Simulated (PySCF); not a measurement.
**One shape, several levels: C5H8OS (dihydro-2H-thiopyran-3(4H)-one)**

We compute a comparison of 6 runs (B3LYP/6-31G*, M06-2X/6-31G*, PBE/6-31G*, PBE0/6-31G*, r2SCAN/6-31G*, revPBE/6-31G*) of C5H8OS (dihydro-2H-thiopyran-3(4H)-one). 

The calculation is run with PySCF 2.14.0.

### Step 1. The system as given

C5H8OS: 15 atoms, total charge 0, spin state singlet. SMILES: `O=C1CCCSC1`. The coordinates come from a GFN2-xTB relaxation. This is one conformer, not always the lowest.

Bond lengths: O1–C2 1.203 Å, C2–C3 1.513 Å, C3–C4 1.534 Å, C4–C5 1.519 Å, C5–S6 1.820 Å, C2–C7 1.508 Å, S6–C7 1.827 Å, C3–H8 1.093 Å, C3–H9 1.091 Å, C4–H10 1.092 Å, C4–H11 1.093 Å, C5–H12 1.092 Å, C5–H13 1.089 Å, C7–H14 1.090 Å, C7–H15 1.088 Å. Some angles: O1–C2–C3 123.3°, O1–C2–C7 122.6°, C3–C2–C7 114.0°, C2–C3–C4 110.5°, C3–C4–C5 111.6°, C4–C5–S6 110.9°, C5–S6–C7 97.0°, C2–C7–S6 107.4°, C2–C3–H8 109.1°, C2–C3–H9 108.8°.

### Step 2. A single-point energy at B3LYP/6-31G(d) (spherical functions) (run 1)

Contents of input.py:

```python
from pyscf import gto, dft

molecule = gto.M(
    atom='''
O       -1.475510       0.839100      -1.934020
C       -0.556250       0.631800      -1.186040
C        0.070220      -0.732790      -0.998080
C       -0.197820      -1.256060       0.418980
C        0.387970      -0.334570       1.474400
S       -0.403690       1.303750       1.419320
C        0.035460       1.705630      -0.307640
H        1.147850      -0.658030      -1.161650
H       -0.353790      -1.418880      -1.732440
H       -1.275650      -1.341220       0.572520
H        0.239530      -2.252340       0.524280
H        1.462260      -0.197710       1.337650
H        0.200700      -0.715290       2.477350
H        1.122570       1.749150      -0.380060
H       -0.403860       2.677470      -0.524570
''',
    spin=0,
    max_memory=1860,
    basis='6-31g*',
    verbose=3,
)

mf = dft.RKS(molecule)
mf.xc = 'b3lyp'
mf.conv_tol = 1e-10
mf.grids.level = 5
mf.kernel()
if not mf.converged:
    mf = mf.newton().run(mf.mo_coeff, mf.mo_occ)

e_tot = mf.e_tot
print(f'total energy: {e_tot:.8f} hartree')
```

Command:

```bash
$ OMP_NUM_THREADS=1 python input.py
```

Log:

```text
converged SCF energy = -668.750765788816
total energy: -668.75076579 hartree
```

Run time: 2 min. Hardware: 1 thread of Intel Xeon at 2.50GHz (Skylake/Cascade Lake), shared host; peak memory 0.68 GiB.

### Step 3. A single-point energy at M06-2X/6-31G(d) (spherical functions) (run 2)

Contents of geometry.xyz:

```xyz
15

O     -1.475510     0.839100    -1.934020
C     -0.556250     0.631800    -1.186040
C      0.070220    -0.732790    -0.998080
C     -0.197820    -1.256060     0.418980
C      0.387970    -0.334570     1.474400
S     -0.403690     1.303750     1.419320
C      0.035460     1.705630    -0.307640
H      1.147850    -0.658030    -1.161650
H     -0.353790    -1.418880    -1.732440
H     -1.275650    -1.341220     0.572520
H      0.239530    -2.252340     0.524280
H      1.462260    -0.197710     1.337650
H      0.200700    -0.715290     2.477350
H      1.122570     1.749150    -0.380060
H     -0.403860     2.677470    -0.524570
```

Contents of input.py:

```python
from pyscf import gto, dft

mol = gto.M(
    atom='geometry.xyz',
    verbose=4,
    max_memory=1860,
    basis='6-31g*',
)

calc0 = dft.RKS(mol, xc='m06-2x')
calc0.conv_tol = 1e-10
calc0.grids.level = 5
calc0.kernel()
if not calc0.converged:
    calc0 = calc0.newton().run(calc0.mo_coeff, calc0.mo_occ)

e_tot = calc0.e_tot
print('E(%s) = %.9f' % ('M06-2X', e_tot))
```

Command:

```bash
$ OMP_NUM_THREADS=1 python input.py
```

Log:

```text
PySCF version 2.14.0

[... 88 lines left out ...]
converged SCF energy = -668.594396318633
E(M06-2X) = -668.594396319
```

Wall time 2.5 min (1 thread of Intel Xeon at 2.50GHz (Skylake/Cascade Lake), shared host); peak memory 0.74 GiB.

Runs 3 to 5 aren't shown in full; the table further down has their settings and results.

### Step 4. A single-point energy at revPBE/6-31G(d) (spherical functions) (run 6)

Contents of run.py:

```python
from pyscf import gto, dft

system = gto.M(
    atom='''
O     -2.788310     1.585669    -3.654768
C     -1.051160     1.193929    -2.241291
C      0.132697    -1.384772    -1.886098
C     -0.373826    -2.373609     0.791757
C      0.733157    -0.632246     2.786212
S     -0.762864     2.463730     2.682126
C      0.067010     3.223174    -0.581355
H      2.169122    -1.243496    -2.195200
H     -0.668566    -2.681295    -3.273837
H     -2.410629    -2.534538     1.081906
H      0.452646    -4.256306     0.990746
H      2.763271    -0.373618     2.527792
H      0.379268    -1.351702     4.681513
H      2.121350     3.305414    -0.718209
H     -0.763185     5.059685    -0.991294
''',
    verbose=4,
    unit='bohr',
    basis='6-31g*',
    max_memory=1860,
    charge=0,
)

ks = dft.RKS(system)
ks.xc = 'revpbe'
ks.grids.level = 5
ks.conv_tol = 1e-10
ks.kernel()
if not ks.converged:
    ks = ks.newton().run(ks.mo_coeff, ks.mo_occ)

e_final = ks.e_tot
print('Final energy', e_final)
```

Command:

```bash
$ OMP_NUM_THREADS=1 python run.py
```

Log:

```text
PySCF version 2.14.0

[... 91 lines left out ...]
converged SCF energy = -668.580350914102
Final energy -668.5803509141022
```

Wall time 2.4 min (1 thread of Intel Xeon at 2.50GHz (Skylake/Cascade Lake), shared host); peak memory 0.68 GiB.

### Step 5. Overview of the runs

```csv
run,level,energy (Eh),dipole moment (D),HOMO energy (eV),LUMO energy (eV),wall time
1,B3LYP/6-31G* (spherical functions),-668.750766,3.35,-6.07,-0.68,2 min
2,M06-2X/6-31G* (spherical functions),-668.594396,3.37,-7.60,0.53,2.5 min
3,PBE/6-31G* (spherical functions),-668.220743,3.24,-4.93,-1.55,2.4 min
4,PBE0/6-31G* (spherical functions),-668.288317,3.41,-6.34,-0.50,2 min
5,r2SCAN/6-31G* (spherical functions),-668.552317,3.40,-5.26,-1.43,4 min
6,revPBE/6-31G* (spherical functions),-668.580351,3.23,-4.89,-1.47,2.4 min
```

### Step 6. What came out

| quantity | value |
| --- | --- |
| run 6: total energy | -668.58035 Eh |
| run 6: dipole moment | 3.23 D |
| run 6: HOMO energy | -4.89 eV |
| run 6: LUMO energy | -1.47 eV |
| run 6: HOMO–LUMO gap | 3.42 eV |

The dipole moment (its size) runs from 3.23 D (revPBE/6-31G*) to 3.41 D (PBE0/6-31G*). The HOMO–LUMO gap runs from 3.38 eV (PBE/6-31G*) to 8.13 eV (M06-2X/6-31G*). Totals of different functionals can't be ranked against each other. All runs together took 15 min, the longest 4 min.
